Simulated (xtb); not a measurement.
**SnH2ICl (SMILES [Cl][SnH2][I]) at GFN1-xTB**

Aim: the vertical electron affinity of SnH2ICl at GFN1-xTB, from 2 runs. 

Program for the calculation: xtb 6.7.1.

15 further runs of the same task are left out: 15 set aside as unsound or not needed.

## (1) The system as given

The species is SnH2ICl (5 atoms), meant as a singlet with charge 0. As SMILES, `[Cl][SnH2][I]`. Geometry: relaxed at PBE0-D4/def2-TZVP.

Bond lengths: Cl1–Sn2 2.323 Å, Sn2–I3 2.665 Å, Sn2–H4 1.698 Å, Sn2–H5 1.698 Å. Angles: Cl1–Sn2–I3 107.6°, Cl1–Sn2–H4 106.9°, Cl1–Sn2–H5 106.9°, I3–Sn2–H4 109.2°, I3–Sn2–H5 109.2°, H4–Sn2–H5 116.7°.

## (2) Energy and gradient at GFN1-xTB

Input file mol.coord:

```
$coord
     -3.743547452884      1.438837471290      1.166338964119  cl
      0.074077264085      0.004913287924     -0.457691667384  sn
      2.835156104776     -1.676753990380      3.403774695676  i
     -0.607169003842     -2.444738687428     -2.414125124209  h
      1.535780421483      2.538280130597     -1.776342557148  h
$end
```

Launch:

```
xtb mol.coord --grad --gfn1 --json --parallel 1 | tee out.txt
```

Log:

```text
* xtb version 6.7.1
[...]
[WARNING] Please study the warnings concerning your input carefully
-1- prog_main_parseArguments: The use of '--gfn1' is discouraged, please use '--gfn 1' next time
########################################################################
[...]
          :  # basis functions                  34          :
[...]
          :  # electrons                        20          :
[...]
          :  Hamiltonian                  GFN1-xTB          :
[...]
          :  net charge                          0          :
          :  unpaired electrons                  0          :
[...]
   *** convergence criteria satisfied after 9 iterations ***
[...]
         ::                     SUMMARY                     ::
         :::::::::::::::::::::::::::::::::::::::::::::::::::::
         :: total energy             -11.833097909014 Eh    ::
         :: gradient norm              0.013277091480 Eh/a0 ::
         :: HOMO-LUMO gap              4.260979384225 eV    ::
         ::.................................................::
         :: SCC energy               -11.851053561324 Eh    ::
         :: -> electrostatic           0.002797551168 Eh    ::
         :: repulsion energy           0.019939259665 Eh    ::
         :: dispersion energy         -0.001983607355 Eh    ::
         :: halogen bond corr.         0.000000000000 Eh    ::
         :: add. restraining           0.000000000000 Eh    ::
         :: total charge               0.000000000000 e     ::
         :::::::::::::::::::::::::::::::::::::::::::::::::::::
[...]
        10        2.0000           -0.4305829             -11.7168 (HOMO)
        11                         -0.2739948              -7.4558 (LUMO)
[...]
     #   Z sym  total        # sym  WBO       # sym  WBO       # sym  WBO
 ---------------------------------------------------------------------------
     1  17 cl   1.220 --     2 sn   0.932
     2  50 sn   3.145 --     1 cl   0.932     3 i    0.930     5 h    0.641
                             4 h    0.641
     3  53 i    1.277 --     2 sn   0.930     4 h    0.125     5 h    0.125
     4   1 h    1.001 --     2 sn   0.641     5 h    0.140     3 i    0.125
     5   1 h    1.001 --     2 sn   0.641     4 h    0.140     3 i    0.125
 ---------------------------------------------------------------------------
[...]
          | TOTAL ENERGY              -11.833097909014 Eh   |
          | GRADIENT NORM               0.013277091480 Eh/α |
          | HOMO-LUMO GAP               4.260979384225 eV   |
           -------------------------------------------------
[...]
```

Standard error:

```text
normal termination of xtb
```

It took 0.034 s on 1 thread of Intel Xeon Platinum 8488C (Sapphire Rapids), shared host.

## (3) The doublet anion at the same level

Input file geom.xyz:

```xyz
5
ClH2ISn
Cl    -1.98100     0.76140     0.61720
Sn     0.03920     0.00260    -0.24220
I      1.50030    -0.88730     1.80120
H     -0.32130    -1.29370    -1.27750
H      0.81270     1.34320    -0.94000
```

Launch:

```
xtb -c -1 --uhf 1 --json --gfn 1 --grad -P 1 -- geom.xyz > out.txt
```

Log:

```text
* xtb version 6.7.1
[...]
          :  # basis functions                  34          :
[...]
          :  # electrons                        21          :
[...]
          :  Hamiltonian                  GFN1-xTB          :
[...]
          :  net charge                         -1          :
          :  unpaired electrons                  1          :
[...]
   *** convergence criteria satisfied after 13 iterations ***
[...]
         ::                     SUMMARY                     ::
         :::::::::::::::::::::::::::::::::::::::::::::::::::::
         :: total energy             -12.000349070434 Eh    ::
         :: gradient norm              0.115651075517 Eh/a0 ::
         :: HOMO-LUMO gap              2.357600523176 eV    ::
         ::.................................................::
         :: SCC energy               -12.018304722745 Eh    ::
         :: -> electrostatic           0.100546000290 Eh    ::
         :: repulsion energy           0.019939259666 Eh    ::
         :: dispersion energy         -0.001983607355 Eh    ::
         :: halogen bond corr.         0.000000000000 Eh    ::
         :: add. restraining           0.000000000000 Eh    ::
         :: total charge              -1.000000000000 e     ::
         :::::::::::::::::::::::::::::::::::::::::::::::::::::
[...]
        11        1.0000           -0.0602801              -1.6403 (HOMO)
        12                          0.0263601               0.7173 (LUMO)
[...]
     #   Z sym  total        # sym  WBO       # sym  WBO       # sym  WBO
 ---------------------------------------------------------------------------
     1  17 Cl   0.903 --     2 Sn   0.684     3 I    0.115
     2  50 Sn   3.066 --     3 I    0.932     4 H    0.724     5 H    0.724
                             1 Cl   0.684
     3  53 I    1.299 --     2 Sn   0.932     5 H    0.126     4 H    0.126
                             1 Cl   0.115
     4   1 H    0.974 --     2 Sn   0.724     3 I    0.126
     5   1 H    0.974 --     2 Sn   0.724     3 I    0.126
 ---------------------------------------------------------------------------
[...]
          | TOTAL ENERGY              -12.000349070434 Eh   |
          | GRADIENT NORM               0.115651075517 Eh/α |
          | HOMO-LUMO GAP               2.357600523176 eV   |
           -------------------------------------------------
[...]
```

Standard error:

```text
normal termination of xtb
```

Wall time 0.038 s (1 thread of Intel Xeon Platinum 8488C (Sapphire Rapids), shared host).

## (4) Summary of results

At GFN1-xTB:

| quantity | value |
| --- | --- |
| singlet SnH2ICl: total energy | -11.83310 Eh |
| singlet SnH2ICl: dipole moment | 3.16 D |
| singlet SnH2ICl: HOMO energy | -11.72 eV |
| singlet SnH2ICl: LUMO energy | -7.46 eV |
| singlet SnH2ICl: HOMO–LUMO gap | 4.26 eV |
| singlet SnH2ICl: dispersion energy | -5.21 kJ/mol |
| singlet SnH2ICl: largest force on an atom | 0.430 eV/Å |
| doublet anion: total energy | -12.00035 Eh |
| doublet anion: HOMO energy (partly filled) | -1.64 eV |
| doublet anion: LUMO energy | 0.72 eV |
| doublet anion: dispersion energy | -5.21 kJ/mol |
| doublet anion: largest force on an atom | 3.989 eV/Å |
| vertical electron affinity (to the doublet anion) | 4.551 eV |

What this shows: At fixed nuclei the extra electron is bound by 4.55 eV (439 kJ/mol). The largest force (singlet SnH2ICl) is 0.43 eV/Å: the shape isn't a stationary point for this species at this level. A minimal valence basis can't be trusted even for the sign of an electron affinity. No empirical shift is applied, and without it xTB methods put this difference several eV too high.
